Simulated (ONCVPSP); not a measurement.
**Pseudopotential generation for Zn: ONCV, PBE**

Task: generate the file, and judge it by its errors in other configurations, its logarithmic derivatives, its ghosts and its cutoff.

Method: ONCVPSP 4.0.1.1 (patched build), PBE, scalar-relativistic.

**1. Settings**

Typed settings, in words:

- element: zinc (Zn, Z = 30)
- type: optimised norm-conserving Vanderbilt (ONCV)
- frozen core: [Ne]
- valence charge: 20
- reference configuration: 3s2 3p6 3d10 4s2
- partial waves: 3s+4s: rc 1.30 bohr, ncon 4, nbas 8, qcut 10.2 1/bohr, 2 projectors; 3p: rc 0.95 bohr, ncon 3, nbas 6, qcut 16.2 1/bohr, 3 projectors, debl 1 Ha; 3d: rc 1.05 bohr, ncon 4, nbas 9, qcut 17.3 1/bohr, 2 projectors, debl 1.6 Ha
- local potential: polynomial inside 0.90 bohr (lpopt 1, dvloc0 0 Ha)
- core correction: not asked for

The nodes and maxima of the atom's own shells, from an earlier all-electron run, set the scale for the radii.

All-electron outer shells of the reference configuration (PBE, scalar-relativistic, ld1.x):

| shell | level (eV) | outermost node (bohr) | outermost maximum (bohr) |
| --- | --- | --- | --- |
| 2p | -1004.03 | – | 0.15 |
| 3s | -129.23 | 0.28 | 0.59 |
| 3p | -83.40 | 0.25 | 0.59 |
| 3d | -10.14 | – | 0.57 |
| 4s | -5.98 | 0.85 | 2.09 |
| 4p | -1.12 | 0.92 | 3.08 |

**2. The generation run**

Zn.dat reads:

```
# ATOM AND REFERENCE CONFIGURATION
# atsym  z   nc   nv     iexc    psfile
  Zn 30.00    3    4        4      upf
#
#   n    l    f
    1    0    2.00
    2    0    2.00
    2    1    6.00
    3    0    2.00
    3    1    6.00
    3    2   10.00
    4    0    2.00
#
# PSEUDOPOTENTIAL AND OPTIMIZATION
# lmax
    2
#
#   l,   rc,      ep,       ncon, nbas, qcut
    0    1.30    0.00    4    8   10.20
    1    0.95    0.00    3    6   16.20
    2    1.05    0.00    4    9   17.30
#
# LOCAL POTENTIAL
# lloc, lpopt,  rc(5),   dvloc0
    4    1    0.90    0.00
#
# VANDERBILT-KLEINMAN-BYLANDER PROJECTORs
# l, nproj, debl
    0    2    3.00
    1    3    1.00
    2    2    1.60
#
# MODEL CORE CHARGE
# icmod, fcfact, rcfact
    0    0.00    0.00
#
# LOG DERIVATIVE ANALYSIS
# epsh1, epsh2, depsh
   -6.00    5.00    0.04
#
# OUTPUT GRID
# rlmax, drl
    6.00    0.01
#
# TEST CONFIGURATIONS
# ncnf
    4
# nvcnf
#   n    l    f
    4
    3    0    2.00
    3    1    6.00
    3    2   10.00
    4    0    1.00
#
    4
    3    0    2.00
    3    1    6.00
    3    2   10.00
    4    0    0.00
#
    4
    3    0    2.00
    3    1    6.00
    3    2    9.00
    4    0    0.00
#
    5
    3    0    2.00
    3    1    6.00
    3    2   10.00
    4    0    0.00
    4    1    2.00
#
```

Launch:

```bash
$ oncvpsp.x < Zn.dat > Zn.out
```

What the program wrote to Zn.out (without the consistency checks and plot data):

```text
ONCVPSP  (Optimized Norm-Conservinng Vanderbilt PSeudopotential)
scalar-relativistic version 4.0.1.1, modified

#   n    l    f        energy (Ha)
    1    0    2.00    -3.5006446E+02
    2    0    2.00    -4.2567923E+01
    2    1    6.00    -3.6897366E+01
    3    0    2.00    -4.7492011E+00
    3    1    6.00    -3.0649849E+00
    3    2   10.00    -3.7265387E-01
    4    0    2.00    -2.1971926E-01

Reference configufation results
  iterations    29
  all-electron total energy (Ha)   -1.79601874D+03

Begin loop to  construct optimized pseudo wave functions
and semi-local pseudopoentials for all angular momenta

Calculating optimized projector #   1

 for l=   0

    Fraction of norm inside rc  0.977826
    Optimizing pswf for qcut=  10.19 a_B^-1,  ecut=  51.89 Ha
    Residual kinetic energy error=  2.01D-07 Ha

    Energy error per electron        Cutoff
         Ha          eV             Ha
         0.01000     0.27211       13.74
         0.00100     0.02721       24.73
         0.00010     0.00272       36.64
         0.00001     0.00027       43.10

Calculating optimized projector #   2

 for l=   0

    Fraction of norm inside rc  0.059643
    Optimizing pswf for qcut=  10.19 a_B^-1,  ecut=  51.89 Ha
    Residual kinetic energy error=  6.36D-07 Ha

    Energy error per electron        Cutoff
         Ha          eV             Ha
         0.01000     0.27211       10.13
         0.00100     0.02721       18.48
         0.00010     0.00272       36.33
         0.00001     0.00027       44.13

WARNING wellstate: negative energy specified for n= 4 l=  1
WARNING scattering state with energy  0.25000000
WARNING will be used for the first projector

   Wellstate for l =  1  n =  4
     eigenvalue =   0.2500
     asymptotic potential =   0.7500
     half-point radius =  3.1291

   Wellstate for l =  1  n =  5
     eigenvalue =   1.2500
     asymptotic potential =   1.7500
     half-point radius =  3.6987

Calculating optimized projector #   1

 for l=   1

    Fraction of norm inside rc  0.814564
    Optimizing pswf for qcut=  16.19 a_B^-1,  ecut= 131.02 Ha
    Residual kinetic energy error=  6.82D-08 Ha

    Energy error per electron        Cutoff
         Ha          eV             Ha
         0.01000     0.27211       37.95
         0.00100     0.02721       47.91
         0.00010     0.00272       87.16
         0.00001     0.00027      105.24

Calculating optimized projector #   2

 for l=   1

    Fraction of norm inside rc  0.035825
    Optimizing pswf for qcut=  16.19 a_B^-1,  ecut= 131.02 Ha
    Residual kinetic energy error=  1.05D-08 Ha

    Energy error per electron        Cutoff
         Ha          eV             Ha
         0.01000     0.27211       28.56
         0.00100     0.02721       39.16
         0.00010     0.00272       49.45
         0.00001     0.00027       90.21

Calculating optimized projector #   3

 for l=   1

    Fraction of norm inside rc  0.027027
    Optimizing pswf for qcut=  16.19 a_B^-1,  ecut= 131.02 Ha
    Residual kinetic energy error=  1.03D-08 Ha

    Energy error per electron        Cutoff
         Ha          eV             Ha
         0.01000     0.27211       28.42
         0.00100     0.02721       39.10
         0.00010     0.00272       49.34
         0.00001     0.00027       90.04

   Wellstate for l =  2  n =  4
     eigenvalue =   1.2273
     asymptotic potential =   1.7273
     half-point radius =  2.6386

Calculating optimized projector #   1

 for l=   2

    Fraction of norm inside rc  0.704106
    Optimizing pswf for qcut=  17.28 a_B^-1,  ecut= 149.38 Ha
    Residual kinetic energy error=  7.24D-07 Ha

    Energy error per electron        Cutoff
         Ha          eV             Ha
         0.01000     0.27211       86.21
         0.00100     0.02721      103.14
         0.00010     0.00272      116.80
         0.00001     0.00027      128.30

Calculating optimized projector #   2

 for l=   2

    Fraction of norm inside rc  0.098340
    Optimizing pswf for qcut=  17.28 a_B^-1,  ecut= 149.38 Ha
    Residual kinetic energy error=  2.83D-08 Ha

    Energy error per electron        Cutoff
         Ha          eV             Ha
         0.01000     0.27211       77.48
         0.00100     0.02721       97.33
         0.00010     0.00272      113.20
         0.00001     0.00027      126.54

Construct Vanderbilt / Kleinmman-Bylander projectors

B matrix Hermiticity error, ll=   0
   1   2    5.4959E-04

  Orthonormal projector coefficients  8.7414E+00  1.4598E+00

B matrix Hermiticity error, ll=   1
   1   2    4.4445E-04
   1   3   -5.2722E-04
   2   3    3.5156E-05

  Orthonormal projector coefficients  3.0669E+00 -2.4109E+00 -1.0008E+00

B matrix Hermiticity error, ll=   2
   1   2    2.4406E-04

  Orthonormal projector coefficients -2.0714E+01 -5.1699E+00

Pseudoatom total energy -225.929470

Diagnostic tests using Vanderbilt-Kleinman-Bylander pseudopotentials
  1 or more projectors used as specified by nproj input data

   l    rcore       rmatch      e in        delta e   norm test  slope test

   0   1.3075082   1.3472070  -4.7492011   0.0000128   1.0002337   1.0002020
   0   1.3075082   1.3472070  -0.2197193   0.0000046   1.0000389   1.0000273

   1   0.9522510   0.9811634  -3.0649849  -0.0006257   1.0002662   1.0001353
   1   0.9522510   0.9811634   0.2500000  -0.0004545   1.0004351   1.0004351
   1   0.9522510   0.9811634   1.2500000  -0.0002524   1.0004760   1.0004760

   2   1.0541857   1.0861931  -0.3726539  -0.0000087   1.0001623   1.0001738
   2   1.0541857   1.0861931   1.2273461  -0.0000071   1.0003537   1.0003537

 Testing for bound ghosts
   n   l    E NL Schr. Eq   E Basis Diag.   E Cutoff

   1   0       -4.749188       -4.749188    154.93
   2   0       -0.219715       -0.112232    154.93

   2   1       -3.065611       -3.065269    245.78

   3   2       -0.372663       -0.362473    398.76

 Testing for highly-localized positive-energy ghosts
       l    <radius>/rc     E Basis Diag.   E Cutoff

Test configuration 0

   n   l     f        eae           eps        diff
   1   0  2.0000 -350.06445616
   2   0  2.0000  -42.56792348
   2   1  6.0000  -36.89736575
   3   0  2.0000   -4.74920109   -4.74918825    1.28D-05
   3   1  6.0000   -3.06498485   -3.06561051   -6.26D-04
   3   2 10.0000   -0.37265387   -0.37266258   -8.71D-06
   4   0  2.0000   -0.21971926   -0.21971462    4.64D-06

    Total energies and differences
      AE_ref= -1.79601874D+03  AE_tst= -1.79601874D+03  dif=  0.00D+00
      PS_ref= -2.25929470D+02  PS_tst= -2.25929470D+02  dif= -2.67D-12
      PSP excitation error=  2.67D-12

Test configuration 1

   n   l     f        eae           eps        diff
   1   0  2.0000 -350.42135238
   2   0  2.0000  -42.91734076
   2   1  6.0000  -37.24740084
   3   0  2.0000   -5.10449800   -5.10390856    5.89D-04
   3   1  6.0000   -3.42081080   -3.42123367   -4.23D-04
   3   2 10.0000   -0.72618666   -0.72631978   -1.33D-04
   4   0  1.0000   -0.51441851   -0.51434743    7.11D-05

    Total energies and differences
      AE_ref= -1.79601874D+03  AE_tst= -1.79565534D+03  dif=  3.63D-01
      PS_ref= -2.25929470D+02  PS_tst= -2.25566062D+02  dif=  3.63D-01
      PSP excitation error= -6.05D-06

Test configuration 2

   n   l     f        eae           eps        diff
   1   0  2.0000 -350.83756540
   2   0  2.0000  -43.32207430
   2   1  6.0000  -37.65307431
   3   0  2.0000   -5.51656336   -5.51520739    1.36D-03
   3   1  6.0000   -3.83325218   -3.83340363   -1.51D-04
   3   2 10.0000   -1.13393886   -1.13426364   -3.25D-04

    Total energies and differences
      AE_ref= -1.79601874D+03  AE_tst= -1.79497759D+03  dif=  1.04D+00
      PS_ref= -2.25929470D+02  PS_tst= -2.24888378D+02  dif=  1.04D+00
      PSP excitation error=  6.18D-05

Test configuration 3

   n   l     f        eae           eps        diff
   1   0  2.0000 -351.62881192
   2   0  2.0000  -44.13272502
   2   1  6.0000  -38.46184034
   3   0  2.0000   -6.28704514   -6.28913183   -2.09D-03
   3   1  6.0000   -4.59603184   -4.59724532   -1.21D-03
   3   2  9.0000   -1.86385530   -1.86374635    1.09D-04

    Total energies and differences
      AE_ref= -1.79601874D+03  AE_tst= -1.79348800D+03  dif=  2.53D+00
      PS_ref= -2.25929470D+02  PS_tst= -2.23398450D+02  dif=  2.53D+00
      PSP excitation error= -2.79D-04

Test configuration 4

   n   l     f        eae           eps        diff
   1   0  2.0000 -350.21604895
   2   0  2.0000  -42.71095893
   2   1  6.0000  -37.04090446
   3   0  2.0000   -4.90057080   -4.89985186    7.19D-04
   3   1  6.0000   -3.21675514   -3.21722702   -4.72D-04
   3   2 10.0000   -0.52061130   -0.52081652   -2.05D-04
   4   1  2.0000   -0.10519490   -0.10518548    9.42D-06

    Total energies and differences
      AE_ref= -1.79601874D+03  AE_tst= -1.79563073D+03  dif=  3.88D-01
      PS_ref= -2.25929470D+02  PS_tst= -2.25541490D+02  dif=  3.88D-01
      PSP excitation error=  3.73D-05
```

Run time: 6.1 s. Hardware: 1 thread of Neoverse-N1, shared host.

The projector energies used in the p channel were -3.065, 0.250, 1.250 Ha; the program set a typed value aside.

All-electron and pseudo partial waves u(r) = r·R(r), from the program's wave files:

| r (bohr) | 3s AE | 3s PS | 3d AE | 3d PS |
| --- | --- | --- | --- | --- |
| 0.065 | 0.0030 | 0.2226 | 0.0460 | 0.0097 |
| 0.130 | -0.6684 | 0.4375 | 0.2101 | 0.0712 |
| 0.195 | -0.6123 | 0.6369 | 0.4280 | 0.2114 |
| 0.260 | -0.1427 | 0.8141 | 0.6361 | 0.4208 |
| 0.325 | 0.4006 | 0.9629 | 0.8032 | 0.6594 |
| 0.390 | 0.8476 | 1.0789 | 0.9218 | 0.8762 |
| 0.455 | 1.1473 | 1.1591 | 0.9948 | 1.0317 |
| 0.520 | 1.3066 | 1.2026 | 1.0297 | 1.1104 |
| 0.585 | 1.3542 | 1.2102 | 1.0351 | 1.1206 |
| 0.650 | 1.3242 | 1.1854 | 1.0196 | 1.0856 |
| 0.715 | 1.2450 | 1.1328 | 0.9899 | 1.0298 |
| 0.780 | 1.1384 | 1.0584 | 0.9514 | 0.9700 |
| 0.845 | 1.0200 | 0.9689 | 0.9076 | 0.9140 |
| 0.910 | 0.9000 | 0.8708 | 0.8613 | 0.8626 |
| 0.975 | 0.7847 | 0.7701 | 0.8143 | 0.8143 |
| 1.040 | 0.6779 | 0.6717 | 0.7677 | 0.7676 |
| 1.105 | 0.5813 | 0.5792 | 0.7224 | 0.7223 |
| 1.170 | 0.4954 | 0.4949 | 0.6788 | 0.6787 |
| 1.235 | 0.4202 | 0.4201 | 0.6372 | 0.6371 |
| 1.300 | 0.3549 | 0.3548 | 0.5978 | 0.5977 |
| 1.365 | 0.2988 | 0.2987 | 0.5607 | 0.5606 |
| 1.430 | 0.2507 | 0.2507 | 0.5257 | 0.5256 |
| 1.495 | 0.2100 | 0.2099 | 0.4929 | 0.4928 |
| 1.560 | 0.1755 | 0.1754 | 0.4621 | 0.4621 |
| 1.625 | 0.1463 | 0.1463 | 0.4334 | 0.4333 |
| 1.690 | 0.1218 | 0.1218 | 0.4065 | 0.4064 |

**3. The configuration tests of the same run**

The tests as a table, with energies relative to 3s2 3p6 3d10 4s2.

| valence configuration | charge | ΔE all-electron (eV) | error AE − PS (meV) |
| --- | --- | --- | --- |
| 3s2 3p6 3d10 4s1 | +1 | 9.889 | -0.2 |
| 3s2 3p6 3d10 4s0 | +2 | 28.331 | +1.7 |
| 3s2 3p6 3d9 4s0 | +3 | 68.865 | -7.6 |
| 3s2 3p6 3d10 4s0 4p2 | 0 | 10.558 | +1.0 |

**4. Scattering by logarithmic derivatives**

Taken from the files of the generation run. The phase is arctan(r·R′/R) of the radial function R, unwrapped, with energies in Ha. A pole is an energy at which the radial function vanishes at the test radius. The pseudo phase is shifted by a multiple of π to meet the all-electron one at the reference energy. Levels narrower than the energy grid can be missing from the poles. The last column is the largest difference on the grid between −0.5 and +0.5 Ha.

| channel | radius (bohr) | reference (Ha) | poles AE | poles PS | window around the reference with phases within 0.05 rad (Ha) | largest difference near zero (rad) |
| --- | --- | --- | --- | --- | --- | --- |
| s | 1.32 | -0.22 | -4.43 | -4.43 | the whole range | 0.000 |
| p | 0.96 | -3.06 | -0.63 | -0.63 | the whole range | 0.000 |
| d | 1.07 | -0.37 | 1.20 | 1.20 | the whole range | 0.000 |

Phases (rad) along the scan:

```csv
E (Ha),s AE,s PS,d AE,d PS
-5.96,1.044,1.045,1.186,1.186
-5.40,0.566,0.566,1.155,1.155
-4.84,-1.233,-1.233,1.115,1.115
-4.28,-1.628,-1.628,1.063,1.063
-3.72,-1.750,-1.750,0.992,0.992
-3.16,-1.826,-1.826,0.886,0.886
-2.60,-1.892,-1.892,0.717,0.717
-2.04,-1.962,-1.962,0.417,0.417
-1.48,-2.049,-2.049,-0.102,-0.102
-0.92,-2.168,-2.168,-0.707,-0.707
-0.36,-2.347,-2.347,-1.113,-1.113
0.20,-2.633,-2.632,-1.344,-1.344
0.76,-3.068,-3.068,-1.488,-1.488
1.32,-3.562,-3.562,-1.590,-1.590
1.88,-3.936,-3.936,-1.673,-1.673
2.44,-4.170,-4.170,-1.748,-1.748
3.00,-4.317,-4.317,-1.825,-1.825
3.56,-4.415,-4.415,-1.910,-1.910
4.12,-4.484,-4.484,-2.016,-2.015
4.68,-4.536,-4.536,-2.158,-2.156
```

**5. Plane-wave cutoff and ghosts**

Read off the output, the cutoffs (Ha) at which the residual kinetic energy of the hardest occupied pseudo-wave falls to 1 and 0.1 mHa per electron: 103 Ha and 117 Ha.

The program's own ghost test: no bound ghost flagged; no localised positive-energy state flagged.

Cutoff (Ha) at which the first wave of each channel reaches a given error (Ha per electron):

```csv
error,s,p,d
1.0e-02,13.7,37.9,86.2
3.2e-03,15.9,42.5,94.8
1.0e-03,24.7,47.9,103.1
3.2e-04,32.0,73.7,110.4
1.0e-04,36.6,87.2,116.8
3.2e-05,40.2,97.1,123.1
1.0e-05,43.1,105.2,128.3
```

**6. Outcome**

| quantity | value |
| --- | --- |
| cutoffs for 1 and 0.1 mHa per electron, occupied waves | 103 Ha and 117 Ha |
| bound ghosts | none found |
| GHOST(+) flags | none at low energy |
| largest miss of a reference level | 17 meV (3p) |
| largest test error (AE − PS) | -7.6 meV, for 3s2 3p6 3d9 4s0 |
| largest phase difference near zero energy, channels read | 0.000 rad |
| projector energies reset by the program | p: -3.065, 0.250, 1.250 Ha |

In words: The worst unpolarised test, 3s2 3p6 3d9 4s0, is off by 7.6 meV on 68.9 eV; by total energies transferability rates as good. It counts as very hard, with 103 Ha needed at the looser tolerance. At the looser tolerance the 3d wave is the slowest; 3p needs 48 Ha. It is free of bound ghosts as far as tested. Near zero energy the phases of the channels with partial waves agree within 0.001 rad.
